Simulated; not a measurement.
**GeHCl3 (SMILES [Cl][GeH]([Cl])[Cl]): B3LYP/6-31G(d) (Cartesian functions)**

What is the vertical ionisation energy of GeHCl3 at B3LYP/6-31G* (Cartesian functions)? 

Program for the calculation: unnamed code.

61 further runs of the same task are left out: 12 that didn't finish, 49 set aside as unsound or not needed. Runs told in other sessions of the task aren't counted.

### 1 The system as given

GeHCl3: 5 atoms, total charge 0, spin state singlet. As SMILES, `[Cl][GeH]([Cl])[Cl]`. Geometry: relaxed at PBE0-D4/def2-TZVP.

Bond lengths: Cl1–Ge2 2.126 Å, Ge2–Cl3 2.126 Å, Ge2–Cl4 2.126 Å, Ge2–H5 1.525 Å. Angles: Cl1–Ge2–Cl3 108.5°, Cl1–Ge2–Cl4 108.5°, Cl3–Ge2–Cl4 108.5°, Cl1–Ge2–H5 110.4°, Cl3–Ge2–H5 110.5°, Cl4–Ge2–H5 110.5°.

### 2 A single-point energy at B3LYP/6-31G(d) (Cartesian functions)

in.yaml

```yaml
crystal:
  periodic: [false, false, false]
  atoms:
    - {symbol: Cl, position_ang: [-1.177700, -0.012800, 1.700700]}
    - {symbol: Ge, position_ang: [0.102400, 0.090600, 0.006200]}
    - {symbol: Cl, position_ang: [1.117900, -1.767600, -0.185300]}
    - {symbol: Cl, position_ang: [-1.095100, 0.385600, -1.725800]}
    - {symbol: H, position_ang: [1.102600, 1.230700, 0.163000]}
basis:
  gaussian: {orbitals: "6-31G*"}
hamiltonian: {xc: {name: B3LYP}}
accuracy: high
output: {orbitals: {seedname: orbitals}}
```

Command:

```bash
$ dft run in.yaml --threads 1 --pin off --max-ram 3480MiB --events-out events.jsonl --progress --plain --runs-dir runs
```

Standard output:

```text
Warning: RAYON_NUM_THREADS=1 ignored (pool sized by the plan → 1); use --threads N
Functional definition: B3LYP
  name "B3LYP"
  parameter a0 = 0.2
  parameter ax = 0.72
  parameter ac = 0.81
  exchange = (1 - a0 - ax)*slater_x + ax*b88_x + a0*exact_x
  correlation = (1 - ac)*vwn_rpa_c + ac*lyp_c
1799 factors; integrals over basis functions are off by at most 6.4e-9 eV
mean field evaluation 1: about -94098.0072 eV, gradient 2.4e1 eV
mean field evaluation 2: about -94097.2110 eV, gradient 3.3e1 eV
mean field evaluation 4: about -94099.0962 eV, gradient 4.1e-1 eV
mean field evaluation 8: about -94099.1490 eV, gradient 6.9e-2 eV
mean field evaluation 16: about -94099.1490 eV, gradient 7.0e-6 eV
mean field -94099.14903892 eV, -3458.0799444863 hartree, gradient 4.4e-8 eV, S^2 0.000000; 0 other end points of the search recorded, 0 dependent functions left out
reference -94099.14907767 eV, -3458.0799459103 hartree; 42, 42 occupied and 52, 52 virtual orbitals, 1799 factors
Total energy: -94099.14907767 eV, -3458.0799459103 hartree
```

Wall time 18 s (1 thread of Arm Neoverse N1, shared host); peak memory 0.36 GiB.

### 3 The doublet cation, same level

input.yaml

```yaml
crystal:
  periodic: [false, false, false]
  atoms:
    - {symbol: Cl, position_ang: [-1.177700, -0.012800, 1.700700]}
    - {symbol: Ge, position_ang: [0.102400, 0.090600, 0.006200]}
    - {symbol: Cl, position_ang: [1.117900, -1.767600, -0.185300]}
    - {symbol: Cl, position_ang: [-1.095100, 0.385600, -1.725800]}
    - {symbol: H, position_ang: [1.102600, 1.230700, 0.163000]}
basis:
  gaussian:
    orbitals: "6-31G*"
total_charge: 1
magnetization:
  spin_polarized: true
  initial_magnetization: 1
hamiltonian:
  xc: {name: B3LYP}
accuracy: high
output: {orbitals: {seedname: orbitals}}
```

Command:

```bash
$ dft run input.yaml --threads 1 --pin off --max-ram 3480MiB --events-out events.jsonl --progress --plain --runs-dir runs
```

Standard output (excerpt; [...] marks lines left out):

```text
Warning: RAYON_NUM_THREADS=1 ignored (pool sized by the plan → 1); use --threads N
[... 7 set-up lines as earlier in the session ...]
1796 factors; integrals over basis functions are off by at most 6.4e-9 eV
mean field evaluation 1: about -94085.4646 eV, gradient 2.1e1 eV
mean field evaluation 2: about -94084.2070 eV, gradient 2.7e1 eV
mean field evaluation 4: about -94087.5962 eV, gradient 6.9e-1 eV
mean field evaluation 8: about -94087.6492 eV, gradient 4.6e-1 eV
mean field evaluation 16: about -94087.6507 eV, gradient 6.8e-4 eV
mean field evaluation 32: about -94087.6507 eV, gradient 8.2e-6 eV
mean field evaluation 64: about -94087.4039 eV, gradient 2.9e0 eV
mean field -94087.84978135 eV, -3457.6647044294 hartree, gradient 1.4e-8 eV, S^2 0.754286; 10 other end points of the search recorded, 0 dependent functions left out
reference -94087.84982018 eV, -3457.6647058564 hartree; 42, 41 occupied and 52, 53 virtual orbitals, 1796 factors
Total energy: -94087.84982018 eV, -3457.6647058564 hartree
```

Run time: 1.9 min. Hardware: 1 thread of Arm Neoverse N1, shared host; peak memory 0.67 GiB.

### 4 Summary of results

At B3LYP/6-31G* (Cartesian functions):

| quantity | value |
| --- | --- |
| singlet GeHCl3: total energy | -3458.07995 Eh |
| singlet GeHCl3: HOMO energy | -9.03 eV |
| singlet GeHCl3: LUMO energy | -1.77 eV |
| singlet GeHCl3: HOMO–LUMO gap | 7.26 eV |
| doublet cation: total energy | -3457.66471 Eh |
| doublet cation: HOMO energy (highest over α and β) | -14.98 eV |
| doublet cation: LUMO energy (lowest over α and β) | -13.57 eV |
| doublet cation: ⟨S²⟩ | 0.754 |
| vertical ionisation energy (to the doublet cation) | 11.299 eV |

Removing an electron at fixed nuclei costs 11.30 eV (1090 kJ/mol). The negative HOMO energy of the first species, 9.03 eV, lies 2.27 eV below that difference.
